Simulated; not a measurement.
# Sr2AlO3: one candidate of a structure search, part 3 of 3

The task: take a trial cell of Sr2AlO3 to zero force and stress.

DFT PBE, scalar-relativistic, plane waves, PAW.

## Step 6: Relaxation on the finer mesh

The end of the coarse run is made exact in the group found at a tolerance of 0.06 Å and reduced to its primitive cell.

The input, input.yaml:

```yaml
crystal:
  lattice:
    - [3.3401234685, 0.0, 0.0]
    - [-1.6700617343, 2.8926317755, 0.0]
    - [0.0, 0.0, 8.7836241869]
  atoms:
    - { symbol: Sr, position: [0.3333333333, 0.6666666667, 0.1755309532] }
    - { symbol: Sr, position: [0.6666666667, 0.3333333333, 0.8244690468] }
    - { symbol: Al, position: [0.0, 0.0, 0.5] }
    - { symbol: O, position: [0.3333333333, 0.6666666667, 0.609830082] }
    - { symbol: O, position: [0.6666666667, 0.3333333333, 0.390169918] }
    - { symbol: O, position: [0.0, 0.0, 0.0] }
basis:
  ecutwfc: 420
kpoints:
  mp_grid: { grid: [12, 12, 4] }
hamiltonian:
  xc: pbe
scf:
  occupations: { method: gaussian, width: 0.1 }
output:
  forces: true
  stress: true
  eigenvalues: true
relax:
  adjacent_minimum: "off"
  f_tol: 0.01
  max_steps: 80
  cell: { stress_tol: 0.05 }
```

Launch:

```
$ dft run input.yaml --threads 1 --pin off --max-ram 2560MiB --backend cpu --events-out ev --progress --plain --runs-dir out
```

Standard output:

```text
Warning: RAYON_NUM_THREADS=1 ignored (pool sized by the plan → 1); use --threads N
Engine: dft, x86_64-unknown-linux-gnu
Pseudopotentials: kind: paw
Pseudopotential: Sr, paw, valence charge 10, recommended cutoff 420 eV (normal), Sr.paw
Pseudopotential: Al, paw, valence charge 3, recommended cutoff 420 eV (normal), Al.paw
Pseudopotential: O, paw, valence charge 6, recommended cutoff 420 eV (normal), O.paw
Functional definition: PBE
  parameter kappa = 0.804
  parameter beta = 0.06672455060314922
  exchange = pbe_x(kappa = kappa, mu = beta*pi^2/3)
  correlation = pbe_c(beta = beta)
Crystal: 6 atoms, lattice volume = 84.865 Å³
Basis set: ecut = 420 eV, 1685 PW (Γ), exchange–correlation on 48×48×120 points (8 copies of the dense FFT grid, shifted against one another)
Bands: 27, of which v1, the nominal top of the filled ones, is band 21 counted from 1 (20 counted from 0)
Symmetry: 12 space group operations
Space group: P-3m1 (ITA 164), of the structure as read, at distance tolerance 4.4e-5 Å
k-points: 69 of 576
Non-local potential: Sr, projectors of the file, l = 0: 3, l = 1: 2, l = 2: 2
Non-local potential: Al, projectors of the file, l = 0: 2, l = 1: 2, l = 2: 1
Non-local potential: O, projectors of the file, l = 0: 2, l = 1: 2, l = 2: 1
PAW form: soft (Blöchl's): semilocal exchange-correlation on the pseudo side does not see the compensation charge
PAW one-centre angular grid: Sr, 110 points (default); XC on 64 Gauss nodes
PAW one-centre angular grid: Al, 110 points (default); XC on 64 Gauss nodes
PAW one-centre angular grid: O, 110 points (default); XC on 64 Gauss nodes
Initial density: superposition of atomic densities (neutral atoms: chi_scale 0, normalization atom), corrected by the library's trained network
Initial wavefunctions: pseudopotential atomic-orbital guess
Functional: x = pbe(κ = 0.804, μ = 0.2195149727645171), c = pbe(β = 0.06672455060314922)
SCF iter   1: F=—  HF=-9333.908591 eV  |F-HF|=—  |Δ(HF+E_count)|=         —  Δρ=4.72e-3  dr2=1.30e-1  ethr=1.77e-3  ⟨swp⟩=10.7  Hψ=12425  notcnv=0
preconditioner: auto → Kerker (q_TF=auto, 2.417 Å⁻¹)  [metal: Δε(μ)=0.045 eV  Ē_g=14.541 eV  σ=0.100 eV  W_gap=0.25  n_scr=24 (ndim 8)  ℏωp=24.5 eV  f_vac=0.000  D(μ)=2.31/eV (n_scr^D=12)]
SCF iter   2: F=—  HF=-9333.899990 eV  |F-HF|=—  |Δ(HF+E_count)|=   8.60e-3  Δρ=2.82e-3  dr2=7.17e-2  ethr=3.16e-4  ⟨swp⟩=1.0  Hψ=2418  notcnv=0  defer=1
SCF iter   3: F=—  HF=-9333.892948 eV  |F-HF|=—  |Δ(HF+E_count)|=   7.04e-3  Δρ=4.03e-3  dr2=3.22e-2  ethr=1.75e-4  ⟨swp⟩=2.2  Hψ=2171  notcnv=0  defer=1
SCF iter   4: F=—  HF=-9333.887609 eV  |F-HF|=—  |Δ(HF+E_count)|=   5.34e-3  Δρ=9.54e-4  dr2=1.30e-3  ethr=7.86e-5  ⟨swp⟩=2.0  Hψ=2142  notcnv=0  defer=1
SCF iter   5: F=—  HF=-9333.887443 eV  |F-HF|=—  |Δ(HF+E_count)|=   1.66e-4  Δρ=2.93e-4  dr2=2.54e-4  ethr=3.16e-6  ⟨swp⟩=2.4  Hψ=3142  notcnv=0  defer=30
SCF iter   6: F=—  HF=-9333.887406 eV  |F-HF|=—  |Δ(HF+E_count)|=   3.67e-5  Δρ=1.21e-4  dr2=2.27e-5  ethr=6.20e-7  ⟨swp⟩=2.7  Hψ=2875  notcnv=0  defer=30
SCF iter   7: F=—  HF=-9333.887485 eV  |F-HF|=—  |Δ(HF+E_count)|=   7.93e-5  Δρ=1.08e-4  dr2=8.34e-6  ethr=5.54e-8  ⟨swp⟩=2.1  Hψ=2876  notcnv=0  defer=74
SCF iter   8: F=—  HF=-9333.887484 eV  |F-HF|=—  |Δ(HF+E_count)|=   1.42e-6  Δρ=2.62e-5  dr2=6.87e-7  ethr=2.03e-8  ⟨swp⟩=2.0  Hψ=2576  notcnv=0  defer=74
SCF iter   9: F=-9333.887484 eV  HF=-9333.887484 eV  |F-HF|=8.73e-10  |Δ(HF+E_count)|=   1.51e-8  Δρ=4.53e-6  dr2=2.32e-8  ethr=2.44e-10  ⟨swp⟩=10.7  Hψ=10354  notcnv=0
SCF 1 converged in 9 iterations: F = -9333.887484 eV  dr2 = 2.32e-8
relax step   1: F+E_penalty+E_count = -9333.88748378 eV  Δ(F+E_penalty+E_count) = +0.000e0 eV  max|allowed force component| = 5.271e-2 eV/Å  Δτ_max = 0.0000 Å  P = -0.437 GPa  Ω = 84.865 Å³  (9 SCF iters, dr2 threshold 1.00e-7 eV, accepted)
Crystal: 6 atoms, lattice volume = 84.519 Å³
Initial density: handed on by an earlier stage of this run
Initial wavefunctions: those handed on with the density
iter 1 solved again at ethr=4.26e-5 eV; its pass at ethr=3.10e-3 eV (dr2=1.75e-2 eV) is discarded
SCF iter   1: F=—  HF=-9333.891170 eV  |F-HF|=—  |Δ(HF+E_count)|=         —  Δρ=1.96e-3  dr2=1.83e-2  ethr=4.26e-5  ⟨swp⟩=2.0  Hψ=9348  notcnv=0
preconditioner: auto → Kerker (q_TF=auto, 2.418 Å⁻¹)  [metal: Δε(μ)=0.043 eV  Ē_g=14.563 eV  σ=0.100 eV  W_gap=0.24  n_scr=24 (ndim 8)  ℏωp=24.6 eV  f_vac=0.000  D(μ)=2.26/eV (n_scr^D=12)]
SCF iter   2: F=—  HF=-9333.889778 eV  |F-HF|=—  |Δ(HF+E_count)|=   1.39e-3  Δρ=9.14e-4  dr2=7.89e-3  ethr=4.26e-5  ⟨swp⟩=1.0  Hψ=1863  notcnv=0
SCF iter   3: F=—  HF=-9333.888856 eV  |F-HF|=—  |Δ(HF+E_count)|=   9.22e-4  Δρ=7.13e-4  dr2=3.27e-3  ethr=1.93e-5  ⟨swp⟩=1.0  Hψ=1863  notcnv=0
SCF iter   4: F=—  HF=-9333.888358 eV  |F-HF|=—  |Δ(HF+E_count)|=   4.98e-4  Δρ=3.71e-4  dr2=1.44e-4  ethr=7.98e-6  ⟨swp⟩=2.0  Hψ=2082  notcnv=0
SCF iter   5: F=—  HF=-9333.888436 eV  |F-HF|=—  |Δ(HF+E_count)|=   7.73e-5  Δρ=2.74e-4  dr2=5.91e-5  ethr=3.50e-7  ⟨swp⟩=2.4  Hψ=3093  notcnv=0
SCF iter   6: F=—  HF=-9333.888425 eV  |F-HF|=—  |Δ(HF+E_count)|=   1.11e-5  Δρ=5.70e-5  dr2=5.27e-6  ethr=1.44e-7  ⟨swp⟩=2.0  Hψ=2453  notcnv=0
SCF iter   7: F=—  HF=-9333.888424 eV  |F-HF|=—  |Δ(HF+E_count)|=   1.29e-7  Δρ=2.16e-5  dr2=5.85e-7  ethr=1.29e-8  ⟨swp⟩=2.1  Hψ=2785  notcnv=0
SCF iter   8: F=-9333.888424 eV  HF=-9333.888424 eV  |F-HF|=8.68e-10  |Δ(HF+E_count)|=   1.37e-8  Δρ=5.38e-6  dr2=2.60e-8  ethr=1.27e-9  ⟨swp⟩=6.3  Hψ=8324  notcnv=0
SCF 2 converged in 8 iterations: F = -9333.888424 eV  dr2 = 2.60e-8
relax step   2: F+E_penalty+E_count = -9333.88842437 eV  Δ(F+E_penalty+E_count) = -9.406e-4 eV  max|allowed force component| = 7.948e-2 eV/Å  Δτ_max = 0.0093 Å  P = -0.007 GPa  Ω = 84.519 Å³  energy of the carried Pulay correction = +9.094e-4 eV  (8 SCF iters, dr2 threshold 5.20e-7 eV, accepted)
Crystal: 6 atoms, lattice volume = 84.217 Å³
iter 1 solved again at ethr=5.00e-6 eV; its pass at ethr=3.10e-3 eV (dr2=2.05e-3 eV) is discarded
SCF iter   1: F=—  HF=-9333.890707 eV  |F-HF|=—  |Δ(HF+E_count)|=         —  Δρ=1.24e-3  dr2=2.24e-3  ethr=5.00e-6  ⟨swp⟩=3.0  Hψ=10972  notcnv=0
preconditioner: auto → Kerker (q_TF=auto, 2.420 Å⁻¹)  [metal: Δε(μ)=0.016 eV  Ē_g=14.578 eV  σ=0.100 eV  W_gap=0.09  n_scr=24 (ndim 8)  ℏωp=24.6 eV  f_vac=0.000  D(μ)=2.18/eV (n_scr^D=6)]
SCF iter   2: F=—  HF=-9333.890386 eV  |F-HF|=—  |Δ(HF+E_count)|=   3.21e-4  Δρ=6.46e-4  dr2=9.49e-4  ethr=5.00e-6  ⟨swp⟩=2.0  Hψ=2030  notcnv=0
SCF iter   3: F=—  HF=-9333.890225 eV  |F-HF|=—  |Δ(HF+E_count)|=   1.61e-4  Δρ=4.94e-4  dr2=3.12e-4  ethr=2.32e-6  ⟨swp⟩=2.2  Hψ=2405  notcnv=0
SCF iter   4: F=—  HF=-9333.890246 eV  |F-HF|=—  |Δ(HF+E_count)|=   2.13e-5  Δρ=1.13e-4  dr2=3.62e-5  ethr=7.62e-7  ⟨swp⟩=2.0  Hψ=2705  notcnv=0
SCF iter   5: F=—  HF=-9333.890242 eV  |F-HF|=—  |Δ(HF+E_count)|=   4.36e-6  Δρ=4.27e-5  dr2=3.29e-6  ethr=8.83e-8  ⟨swp⟩=2.4  Hψ=2613  notcnv=0
SCF iter   6: F=-9333.890241 eV  HF=-9333.890241 eV  |F-HF|=1.87e-7  |Δ(HF+E_count)|=   4.31e-7  Δρ=1.74e-5  dr2=3.08e-7  ethr=9.63e-10  ⟨swp⟩=5.1  Hψ=9419  notcnv=0
SCF 3 converged in 6 iterations: F = -9333.890241 eV  dr2 = 3.08e-7
relax step   3: F+E_penalty+E_count = -9333.89024123 eV  Δ(F+E_penalty+E_count) = -1.817e-3 eV  max|allowed force component| = 2.868e-2 eV/Å  Δτ_max = 0.0071 Å  P = +0.178 GPa  Ω = 84.217 Å³  energy of the carried Pulay correction = +1.708e-3 eV  (6 SCF iters, dr2 threshold 3.95e-7 eV, accepted)
[... 9 lines left out ...]
relax step   4: F+E_penalty+E_count = -9333.89021880 eV  Δ(F+E_penalty+E_count) = +2.243e-5 eV  max|allowed force component| = 1.693e-2 eV/Å  Δτ_max = 0.0020 Å  P = +0.000 GPa  Ω = 84.326 Å³  energy of the carried Pulay correction = +1.419e-3 eV  (5 SCF iters, dr2 threshold 3.06e-7 eV, accepted)
[... 12 lines left out ...]
relax step   5: F+E_penalty+E_count = -9333.89027236 eV  Δ(F+E_penalty+E_count) = -5.357e-5 eV  max|allowed force component| = 1.753e-2 eV/Å  Δτ_max = 0.0037 Å  P = -0.051 GPa  Ω = 84.319 Å³  energy of the carried Pulay correction = +1.437e-3 eV  (8 SCF iters, dr2 threshold 1.79e-8 eV, accepted)
[... 10 lines left out ...]
relax step   6: F+E_penalty+E_count = -9333.89042181 eV  Δ(F+E_penalty+E_count) = -1.494e-4 eV  max|allowed force component| = 3.976e-4 eV/Å  Δτ_max = 0.0015 Å  P = -0.007 GPa  Ω = 84.278 Å³  energy of the carried Pulay correction = +1.546e-3 eV  (6 SCF iters, dr2 threshold 1.92e-8 eV, accepted)
[... 12 lines left out ...]
relax step   7: F+E_penalty+E_count = -9333.88915873 eV  Δ(F+E_penalty+E_count) = +1.263e-3 eV  max|allowed force component| = 3.746e-4 eV/Å  Δτ_max = 0.0000 Å  P = -0.036 GPa  Ω = 84.278 Å³  stress off target by 6.12e-2 GPa  SCF on the basis re-selected at this cell (its energy is not comparable with the rows above)  (7 SCF iters)
[... 13 lines left out ...]
relax step   8: F+E_penalty+E_count = -9333.88934666 eV  Δ(F+E_penalty+E_count) = -1.879e-4 eV  max|allowed force component| = 4.856e-4 eV/Å  Δτ_max = 0.0007 Å  P = -0.001 GPa  Ω = 84.211 Å³  energy of the carried Pulay correction = +1.605e-4 eV  (8 SCF iters, dr2 threshold 9.36e-9 eV, accepted)
iter 1 solved again at ethr=3.54e-6 eV; its pass at ethr=3.10e-3 eV (dr2=1.45e-3 eV) is discarded
SCF iter   1: F=—  HF=-9333.889060 eV  |F-HF|=—  |Δ(HF+E_count)|=         —  Δρ=4.17e-5  dr2=4.29e-8  ethr=3.54e-6  ⟨swp⟩=3.2  Hψ=16018  notcnv=0
eigensolver tolerance schedule: the retry pair's looser diagonalisation over-reported the residual by 33783.24 of it (diagonalisation noise at an unbounded share of the residual, at the tolerance the schedule requests for it); recorded, not acted on — ethr = c·dr2/N_el stays at c = 1.0e-1
preconditioner: auto → Kerker (q_TF=auto, 2.420 Å⁻¹)  [metal: Δε(μ)=0.033 eV  Ē_g=14.586 eV  σ=0.100 eV  W_gap=0.18  n_scr=24 (ndim 8)  ℏωp=24.6 eV  f_vac=0.000  D(μ)=2.22/eV (n_scr^D=12)]
SCF iter   2: F=—  HF=-9333.889144 eV  |F-HF|=—  |Δ(HF+E_count)|=   8.43e-5  Δρ=2.13e-5  dr2=1.36e-8  ethr=1.05e-10  ⟨swp⟩=4.1  Hψ=5462  notcnv=0
SCF iter   3: F=—  HF=-9333.889147 eV  |F-HF|=—  |Δ(HF+E_count)|=   2.98e-6  Δρ=5.99e-6  dr2=4.09e-9  ethr=3.31e-11  ⟨swp⟩=2.0  Hψ=3133  notcnv=0
SCF iter   4: F=—  HF=-9333.889148 eV  |F-HF|=—  |Δ(HF+E_count)|=   2.24e-7  Δρ=7.76e-7  dr2=3.10e-10  ethr=9.98e-12  ⟨swp⟩=2.1  Hψ=2355  notcnv=0
SCF iter   5: F=—  HF=-9333.889148 eV  |F-HF|=—  |Δ(HF+E_count)|=   1.15e-9  Δρ=3.01e-7  dr2=8.50e-11  ethr=1.00e-12  ⟨swp⟩=7.1  Hψ=8548  notcnv=0
SCF iter   6: F=-9333.889148 eV  HF=-9333.889148 eV  |F-HF|=2.55e-11  |Δ(HF+E_count)|=  7.82e-11  Δρ=2.04e-7  dr2=3.49e-11  ethr=1.00e-12  ⟨swp⟩=5.0  Hψ=6793  notcnv=0
SCF 9 converged in 6 iterations: F = -9333.889148 eV  dr2 = 3.49e-11
relax step   9: F+E_penalty+E_count = -9333.88914760 eV  Δ(F+E_penalty+E_count) = +1.991e-4 eV  max|allowed force component| = 4.876e-4 eV/Å  Δτ_max = 0.0000 Å  P = -0.003 GPa  Ω = 84.211 Å³  stress off target by 8.04e-3 GPa  SCF on the basis re-selected at this cell (its energy is not comparable with the rows above)  (6 SCF iters)
basis re-selected at this cell: Δ(F+E_penalty+E_count) = +1.991e-4 eV, ΔP = -0.002 GPa vs the last step (what re-selecting the basis moved, of the pressure what is left beyond the Pulay correction that the steps carried, after the strain that the cell walked since its last selection, with what the two solves' SCF thresholds leave and, on support functions, any second-order correction that the steps lacked; it is no measure of the basis error at this ecutwfc). This SCF's stress stands 8.04e-3 GPa from its target on what of the cell is left free (relax.cell.stress_tol is 5.00e-2 GPa) and its largest allowed force component is 4.88e-4 eV/Å (relax.f_tol is 1.00e-2 eV/Å): within both
SCF converged after 6 iterations
Free energy (F): -9333.889148 eV
Harris-Foulkes:  -9333.889148 eV  (|F-HF|=2.55e-11)
Internal energy: -9333.878030 eV  (E = F + TS)
E sigma→0 (E₀):  -9333.883589 eV
Entropy (-TS):   -0.011118 eV (-1.853 meV/atom)
Fermi energy:    12.404402 eV
--- Per-component energies (eV) ---
  E_band       = -79.785530
  E_kinetic    = 1048.771527
  E_local      = -2055.115356  (includes V_loc(G=0)·N_el)
  E_nonlocal   = 555.561167
  E_hartree    = 602.152867
  E_xc         = -613.610916
  E_vxc        = -643.662271  (∫ρ·V_xc dr)
  E_paw        = -6328.891388  (= ΣΔE_a)
  E_vpaw       = -189.653593  (= ΣTr[D̂ρ^β])
  E_aug_tail   = 0.007142  (compensation charges beyond the density's cutoff)
  E_ewald      = -2542.753073
  E_smearing   = -0.011118  (= −TS)
  E_closure    = 0.000000  (closes the sum)
  Σ components = -9333.889148   (vs F -9333.889148, Δ=0.00e0)
--- Forces (eV/Å), atoms counted from 1 ---
  atom   1  Sr     0.00000000     0.00000000    -0.00048759
  atom   2  Sr    -0.00000000    -0.00000000     0.00048759
  atom   3  Al     0.00000000     0.00000000     0.00000000
  atom   4  O     -0.00000000    -0.00000000    -0.00028691
  atom   5  O      0.00000000     0.00000000     0.00028691
  atom   6  O      0.00000000     0.00000000     0.00000000
  max |Σ_I F_I| component: 1.08e-19 eV/Å
--- Stress (GPa, compression-positive) ---
       -0.008044       0.000000       0.000000
        0.000000      -0.008044      -0.000000
        0.000000      -0.000000       0.006576
  P = ⅓ Tr σ = -0.0032 GPa (-0.032 kbar)
--- Band table (eV; the first three rows and the last of 69) ---
  k-point 0: bands = ["-23.8267", "-23.7462", "-9.1610", "-7.9440", "-7.8530", "-5.2506", "-5.1994", "-5.1994", "-5.1790", "-5.1790", "-4.2465", "5.0525", "6.4391", "6.6406", "6.6406", "7.2179", "7.2179", "7.9478", "8.0208", "8.0208", "10.6681", "12.9305", "13.2786", "13.6008", "15.3103", "15.3103", "15.6930"]
  k-point 1: bands = ["-23.8266", "-23.7463", "-9.1108", "-8.2716", "-7.5355", "-5.3240", "-5.1993", "-5.1993", "-5.1791", "-5.1791", "-4.2128", "5.0056", "6.6312", "6.6312", "6.6325", "7.2382", "7.2382", "7.7085", "8.0102", "8.0102", "10.9172", "12.6663", "13.2484", "13.6718", "15.3459", "15.3459", "15.8052"]
  k-point 2: bands = ["-23.8264", "-23.7465", "-9.0444", "-8.4540", "-7.3760", "-5.3977", "-5.1991", "-5.1991", "-5.1792", "-5.1792", "-4.1821", "4.9638", "6.6221", "6.6221", "6.9475", "7.2584", "7.2584", "7.3535", "7.9988", "7.9988", "11.2208", "12.3653", "13.2032", "13.7361", "15.3849", "15.3849", "15.9119"]
  k-point 68: bands = ["-23.5231", "-23.5231", "-8.0389", "-7.9664", "-7.9664", "-6.2868", "-6.0978", "-6.0978", "-5.5809", "-5.5809", "-4.7428", "3.5698", "4.8991", "4.8991", "5.9188", "6.9889", "6.9889", "7.5323", "7.8308", "7.8308", "14.0238", "14.1682", "14.8694", "14.8694", "15.7970", "16.8836", "16.8836"]
--- Relaxed structure (7 steps of the walk, 7 accepted, 2 SCFs on fresh bases) ---
  F+E_penalty+E_count = -9333.88914760 eV   max|allowed force component| = 4.876e-4 eV/Å   (the final SCF, on the basis selected at the relaxed cell)
  cell:  # Å, volume = 84.2107 Å³
    - [3.3224238611864174, 2.871450758329305e-11, 7.049810614696592e-19]
    - [-1.6612119306180764, 2.8773034659126635, 1.9583818639501608e-30]
    - [1.8539101207473226e-18, 1.0703555072941589e-18, 8.808996484531123]
  atoms:
    - { symbol: Sr, position: [0.3333333333333333, 0.6666666666666666, 0.1747265466846185] }
    - { symbol: Sr, position: [0.6666666666666665, 0.33333333333333326, 0.8252734533153814] }
    - { symbol: Al, position: [-9.62964972193618e-35, -2.407412430484045e-35, 0.49999999999999994] }
    - { symbol: O, position: [0.3333333333333333, 0.6666666666666666, 0.6088508956155194] }
    - { symbol: O, position: [0.6666666666666665, 0.33333333333333326, 0.39114910438448053] }
    - { symbol: O, position: [-2.809807753874173e-35, -6.080098201579817e-35, 3.2915864018939445e-20] }
```

It took 88 s on 1 thread of Intel Xeon at 2.70GHz, shared host; peak memory 0.46 GiB.

Relaxation path:

```
step  E - E(step 1) (eV/cell)  largest force component (eV/Å)  pressure (GPa)  volume (Å³)
   1                   0.0000                          0.0527           -0.44        84.87
   2                  -0.0009                          0.0795           -0.01        84.52
   3                  -0.0028                          0.0287            0.18        84.22
   4                  -0.0027                          0.0169            0.00        84.33
   5                  -0.0028                          0.0175           -0.05        84.32
   6                  -0.0029                          0.0004           -0.01        84.28
   7                  -0.0017                          0.0004           -0.04        84.28
   8                  -0.0019                          0.0005            0.00        84.21
   9                  -0.0017                          0.0005            0.00        84.21
```

Step 1 is the start. Steps 7, 9 each repeat the geometry before them on a plane-wave basis chosen anew, so the energy can jump there without any move.

|  | before | after | change |
| --- | --- | --- | --- |
| a (Å) | 3.340 | 3.322 | -0.5 % |
| b (Å) | 3.340 | 3.322 | -0.5 % |
| c (Å) | 8.784 | 8.809 | +0.3 % |
| volume (Å³/atom) | 14.14 | 14.04 | -0.8 % |
| shortest distance (Å) | 2.156 | 2.145 | -0.5 % |
| space group (0.01 Å) | P-3m1 | P-3m1 | same |

Forces and stress were held to the start's 12 operations: a distortion of lower symmetry was not tested.

## Step 7: Changing settings: dr2_threshold 1.0e-11

The input, input.yaml:

```yaml
crystal:
  lattice:
    - [3.3224238612, 0.0, 0.0]
    - [-1.6612119306, 2.8773034659, 0.0]
    - [0.0, 0.0, 8.8089964845]
  atoms:
    - { symbol: Sr, position: [0.3333333333, 0.6666666667, 0.1747265467] }
    - { symbol: Sr, position: [0.6666666667, 0.3333333333, 0.8252734533] }
    - { symbol: Al, position: [0.0, 0.0, 0.5] }
    - { symbol: O, position: [0.3333333333, 0.6666666667, 0.6088508956] }
    - { symbol: O, position: [0.6666666667, 0.3333333333, 0.3911491044] }
    - { symbol: O, position: [0.0, 0.0, 0.0] }
basis:
  ecutwfc: 420
kpoints:
  mp_grid: { grid: [12, 12, 4] }
hamiltonian:
  xc: pbe
scf:
  occupations: { method: gaussian, width: 0.1 }
  convergence: { dr2_threshold: 1.0e-11 }
output:
  forces: true
  eigenvalues: true
  stress: true
```

Launch:

```
$ dft run input.yaml --threads 1 --pin off --max-ram 2560MiB --backend cpu --events-out ev --progress --plain --runs-dir out
```

Standard output, shortened:

```text
Warning: RAYON_NUM_THREADS=1 ignored (pool sized by the plan → 1); use --threads N
[...]
[... 5 set-up lines as earlier in the session ...]
[...]
Crystal: 6 atoms, lattice volume = 84.211 Å³
[...]
  atom   3  Al     0.00000000     0.00000000     0.00000000
  atom   4  O     -0.00000000     0.00000000    -0.00028568
  atom   5  O     -0.00000000    -0.00000000     0.00028568
  atom   6  O      0.00000000    -0.00000000     0.00000000
[...]
--- Stress (GPa, compression-positive) ---
       -0.008045      -0.000000       0.000000
        0.000000      -0.008045      -0.000000
        0.000000       0.000000       0.006564
  P = ⅓ Tr σ = -0.0032 GPa (-0.032 kbar)
--- Band table (eV; the first three rows and the last of 69) ---
[... band rows left out ...]
[...]
```

Run time: 11 s. Hardware: 1 thread of Intel Xeon at 2.70GHz, shared host; peak memory 0.43 GiB.

| run | ending | energy change | pressure (GPa) | gap (eV) | force (eV/Å) | cycles | time |
| --- | --- | --- | --- | --- | --- | --- | --- |
| step 6 | converged | 0 | 0.0 | 0.00 | 0.00 | - | 88 s |
| variant | converged | 0.0 meV/atom | 0.0 | 0.00 | 0.00 | 13 | 11 s |

The changed convergence setting doesn't alter the result here (within 0.5 meV/atom).

## Step 8: Results

The summary covers parts 1 to 3. Changes of volume or cell count from the first structure of part 1.

| quantity | value |
| --- | --- |
| symmetry at the end (tolerance 0.05 Å) | space group P-3m1 (No. 164) |
| conventional cell | a = 3.322 Å, b = 3.322 Å, c = 8.809 Å, α = 90.00°, β = 90.00°, γ = 120.00° |
| volume | 14.04 Å³/atom |
| energy over the elements (uncorrected; H, N, O, F and Cl as molecules) | -2.17 eV/atom |
| gap on the mesh | none (metal) |

In words: The space group P-3m1 (No. 164) is kept, and the volume per atom shrinks by 8.6 % from the first guess. It lies below the elements, which doesn't yet make it stable: competing phases were not computed in this session. No finished test with a distortion of lower symmetry is shown, so the end may be a saddle point. A spin-polarised run here lost its starting moments, which speaks against magnetism, though one start doesn't rule it out. Other magnetic orders were not searched.
